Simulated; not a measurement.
# GaSb: a single-point run

Aim: a sound single-point run of GaSb. The structure is shown as the input types it. The cell is built on a prototype (CsCl type) and needn't be the phase found in nature.

Program: an electronic-structure code. Level of theory: density functional or hybrid calculation with the settings of its input, plane waves (as first typed). These are calculated values, not measurements.

### Step 1. The system as given

It takes space group Pm-3m (No. 221, cubic). The conventional cell has a = 3.582 Å, b = 3.582 Å, c = 3.582 Å, α = 90.00°, β = 90.00°, γ = 90.00°. Around Ga (site symmetry m-3m) lie 8 Sb at 3.10 Å. Around Sb (site symmetry m-3m) lie 8 Ga at 3.10 Å.

Coordinates:

```xyz
2
Lattice="3.5818 0.0000 0.0000 0.0000 3.5818 0.0000 0.0000 0.0000 3.5818" Properties=species:S:1:pos:R:3 pbc="T T T"
Ga    0.0000    0.0000    0.0000
Sb    1.7909    1.7909    1.7909
```

### Step 2. Input and run

input.yaml

```yaml
crystal:
  lattice:
    - [3.5818184809, 0.0, 0.0]
    - [0.0, 3.5818184809, 0.0]
    - [0.0, 0.0, 3.5818184809]
  atoms:
    - { symbol: Ga, position: [0.0, 0.0, 0.0] }
    - { symbol: Sb, position: [0.5, 0.5, 0.5] }
kpoints:
  mp_grid: { grid: [6, 6, 6] }
hamiltonian:
  xc: r2scan
scf:
  occupations: { method: fermi_dirac, width: 0.02 }
  n_extra_bands: 4
  max_iter: 2
output:
  forces: true
  stress: true
  eigenvalues: true
```

On the command line:

```bash
dft run input.yaml --threads 4 --pin off --max-ram 3686MiB --backend cpu --events-out ev --progress --plain --runs-dir out
```

**Question.** How will this run end, and is anything wrong with its input?

After 2 cycles the loop was ended unconverged. The density residual dr2 fell from 0.00882 to 0.00434 eV (threshold 1.0e-7) and was still falling. Its numbers are not properties of the system.

Look at the input: scf.max_iter is 2. The cap on SCF cycles is too low for this system: the loop was cut off before the input and output densities agreed.

Remedy: delete scf.max_iter (the default then holds).

Cost: the run behind this (2 atoms in its input, 2 SCF iterations) lasted 1.2 s of wall time on 4 threads of Arm Neoverse N1, with a peak memory of 0.35 GiB. The host was shared, so the time is rough. The program was a development build.
